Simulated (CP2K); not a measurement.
# AM1 run of GeH2Cl2O (SMILES [OH][GeH]([Cl])[Cl])

What is the energy change on altering one bond length of GeH2Cl2O at AM1? 

The results are computed with CP2K 2026.2.

3 further runs of the same task are left out: 3 that didn't finish. Runs told in other sessions of the task aren't counted.

## (1) The structure to begin with

GeH2Cl2O: 6 atoms, total charge 0, spin state singlet. As SMILES, `[OH][GeH]([Cl])[Cl]`. Geometry: relaxed at PBE0-D4/def2-TZVP. This is one conformer, not always the lowest.

Bond lengths: O1–Ge2 1.752 Å, Ge2–Cl3 2.137 Å, Ge2–Cl4 2.137 Å, O1–H5 0.961 Å, Ge2–H6 1.521 Å. Angles: O1–Ge2–Cl3 109.7°, O1–Ge2–Cl4 109.7°, Cl3–Ge2–Cl4 106.8°, O1–Ge2–H6 108.2°, Cl3–Ge2–H6 111.2°, Cl4–Ge2–H6 111.3°, Ge2–O1–H5 113.6°.

## (2) The energy at AM1

File mol.inp:

```
&GLOBAL
   PROJECT_NAME mol
   RUN_TYPE ENERGY
   PRINT_LEVEL MEDIUM
&END GLOBAL

&FORCE_EVAL
   METHOD Quickstep
   &DFT
      &QS
         METHOD AM1
         EPS_DEFAULT 1.0E-10
         &SE
            &COULOMB
               CUTOFF [angstrom] 50
               RC_RANGE [angstrom] 0
            &END COULOMB
            &EXCHANGE
               CUTOFF [angstrom] 50
               RC_RANGE [angstrom] 0
            &END EXCHANGE
         &END SE
      &END QS
      &POISSON
         PERIODIC NONE
         POISSON_SOLVER ANALYTIC
      &END POISSON
      &SCF
         SCF_GUESS ATOMIC
         EPS_SCF 1.0E-06
         MAX_SCF 100
         ADDED_MOS 2
         &DIAGONALIZATION
            ALGORITHM STANDARD
         &END DIAGONALIZATION
         &MIXING
            METHOD DIRECT_P_MIXING
            ALPHA 0.4
         &END MIXING
      &END SCF
      &PRINT
         &MOMENTS
            PERIODIC F
            REFERENCE COM
            MAX_MOMENT 1
         &END MOMENTS
         &MO ON
            ENERGIES T
            OCCUPATION_NUMBERS T
            NDIGITS 6
            &EACH
               QS_SCF 0
            &END EACH
            ADD_LAST NUMERIC
         &END MO
         &HIRSHFELD OFF
         &END HIRSHFELD
      &END PRINT
   &END DFT
   &SUBSYS
      &CELL
         ABC 15.2 15 15.3
         PERIODIC NONE
      &END CELL
      &COORD
         O     -0.161000     1.291000    -0.614200
         Ge    -0.065400    -0.148800     0.378900
         Cl     1.948500    -0.862600     0.421700
         Cl    -1.252400    -1.700600    -0.487400
         H      0.126400     1.152000    -1.521000
         H     -0.554000     0.204900     1.775700
      &END COORD
      &TOPOLOGY
         &CENTER_COORDINATES
         &END CENTER_COORDINATES
      &END TOPOLOGY
   &END SUBSYS
&END FORCE_EVAL
```

The run is started by

```bash
$ OMP_NUM_THREADS=1 cp2k.psmp -i mol.inp -o mol.out
```

What it wrote:

```text
CP2K| version string:                                       CP2K version 2026.2
[...]
 GLOBAL| Method name                                                        CP2K
[...]
 GLOBAL| Run type                                                         ENERGY
[...]
                             - Atoms:                                          6
[...]
                             - Spherical basis functions:                     18
[...]
 Number of electrons:                                                         26
[...]
     1 P_Mix/Diag. 0.40E+00    0.0     0.76407210       -40.0630366511 -4.01E+01
[...]
    17 DIIS/Diag.  0.22E-06    0.0     0.00000048       -43.4027784061 -3.55E-11
  *** SCF run converged in    17 steps ***
  Core-core repulsion energy [eV]:                           1341.00654583206210
  Core Hamiltonian energy [eV]:                             -1969.41877858576822
  Two-electron integral energy [eV]:                        -1105.27486178962135
  Electronic energy [eV]:                                   -2522.05620948057913
  Total energy [eV]:                                        -1181.04966364851680
  Atomic reference energy [eV]:                              1175.49448982643503
  Heat of formation [kcal/mol]:                              -128.10536178839482
[...]
 SE_DIPOLE| Moment [Debye]          0.40015213      -1.12063241      -0.33804900
 SE_DIPOLE| Derivative [a.u.]       0.00000000       0.00000000       0.00000000
 ENERGY| Total FORCE_EVAL ( QS ) energy [hartree]            -43.402778406066084
[...]
```

It took 0.97 s on 1 thread of Intel Xeon Platinum 8259CL at 2.50GHz (Skylake/Cascade Lake), shared host; peak memory 0.19 GiB.

## (3) The distorted shape, same level

File calc.inp:

```
&GLOBAL
   PROJECT_NAME calc
   RUN_TYPE ENERGY
   PRINT_LEVEL MEDIUM
&END GLOBAL

&FORCE_EVAL
   METHOD QS
   &DFT
      CHARGE 0
      MULTIPLICITY 1
      &QS
         METHOD AM1
         EPS_DEFAULT 1.0E-10
         &SE
            &COULOMB
               CUTOFF [angstrom] 50
               RC_RANGE [angstrom] 0
            &END COULOMB
            &EXCHANGE
               CUTOFF [angstrom] 50
               RC_RANGE [angstrom] 0
            &END EXCHANGE
         &END SE
      &END QS
      &POISSON
         PERIODIC NONE
         POISSON_SOLVER ANALYTIC
      &END POISSON
      ! SCF settings
      &SCF
         SCF_GUESS ATOMIC
         EPS_SCF 1.0E-06
         MAX_SCF 100
         ADDED_MOS 2
         &DIAGONALIZATION
            ALGORITHM STANDARD
         &END DIAGONALIZATION
         &MIXING
            METHOD DIRECT_P_MIXING
            ALPHA 0.4
         &END MIXING
      &END SCF
      &PRINT
         &MOMENTS
            PERIODIC F
            REFERENCE COM
            MAX_MOMENT 1
         &END MOMENTS
         &MO ON
            ENERGIES T
            OCCUPATION_NUMBERS T
            NDIGITS 6
            &EACH
               QS_SCF 0
            &END EACH
            ADD_LAST NUMERIC
         &END MO
         &HIRSHFELD OFF
         &END HIRSHFELD
      &END PRINT
   &END DFT
   &SUBSYS
      &CELL
         ABC [angstrom] 16.2 15 15.3
         PERIODIC NONE
      &END CELL
      &COORD
         O     -1.167923     1.647890    -0.635599
         Ge    -1.072323     0.208090     0.357501
         Cl     1.948500    -0.862600     0.421700
         Cl    -2.259323    -1.343710    -0.508799
         H     -0.880523     1.508890    -1.542399
         H     -1.560923     0.561790     1.754301
      &END COORD
      &TOPOLOGY
         &CENTER_COORDINATES
         &END CENTER_COORDINATES
      &END TOPOLOGY
   &END SUBSYS
&END FORCE_EVAL
```

The run is started by

```bash
$ OMP_NUM_THREADS=1 cp2k.psmp calc.inp > calc.out
```

What it wrote:

```text
CP2K| version string:                                       CP2K version 2026.2
[...]
 GLOBAL| Method name                                                        CP2K
[...]
 GLOBAL| Run type                                                         ENERGY
[...]
                             - Atoms:                                          6
[...]
                             - Spherical basis functions:                     18
[...]
 Number of electrons:                                                         26
[...]
     1 P_Mix/Diag. 0.40E+00    0.0     0.81383280       -40.1369619481 -4.01E+01
[...]
    22 DIIS/Diag.  0.12E-06    0.0     0.00000088       -43.2931939554 -1.72E-12
  *** SCF run converged in    22 steps ***
  Core-core repulsion energy [eV]:                           1200.53907243919753
  Core Hamiltonian energy [eV]:                             -1970.13740461087036
  Two-electron integral energy [eV]:                         -816.93877385051974
  Electronic energy [eV]:                                   -2378.60679153613000
  Total energy [eV]:                                        -1178.06771909693293
  Atomic reference energy [eV]:                              1175.49448982643503
  Heat of formation [kcal/mol]:                               -59.34008137626170
[...]
 SE_DIPOLE| Moment [Debye]          3.84339285      -2.33964144      -0.03440401
 SE_DIPOLE| Derivative [a.u.]       0.00000000       0.00000000       0.00000000
 ENERGY| Total FORCE_EVAL ( QS ) energy [hartree]            -43.293193955407375
[...]
```

Wall time 0.99 s (1 thread of Intel Xeon Platinum 8259CL at 2.50GHz (Skylake/Cascade Lake), shared host); peak memory 0.19 GiB.

## (4) Summary of results

Level: AM1.

| quantity | value |
| --- | --- |
| first shape: total energy | -43.40278 Eh |
| first shape: dipole moment | 1.24 D |
| first shape: HOMO energy | -12.24 eV |
| first shape: LUMO energy | -1.34 eV |
| first shape: HOMO–LUMO gap | 10.90 eV |
| first shape: heat of formation | -128.1 kcal/mol |
| distorted shape: total energy | -43.29319 Eh |
| distorted shape: dipole moment | 4.50 D |
| distorted shape: HOMO energy | -10.50 eV |
| distorted shape: LUMO energy | -3.37 eV |
| distorted shape: HOMO–LUMO gap | 7.13 eV |
| distorted shape: heat of formation | -59.3 kcal/mol |
| energy change with the Ge2–Cl3 bond stretched from 2.137 to 3.206 Å | 2.982 eV |

In words: With the Ge2–Cl3 bond stretched from 2.137 to 3.206 Å the energy rises by 2.98 eV (288 kJ/mol). The first shape isn't relaxed at this level, so the change isn't measured from a minimum. A restricted reference can't describe the breaking bond well at this length.
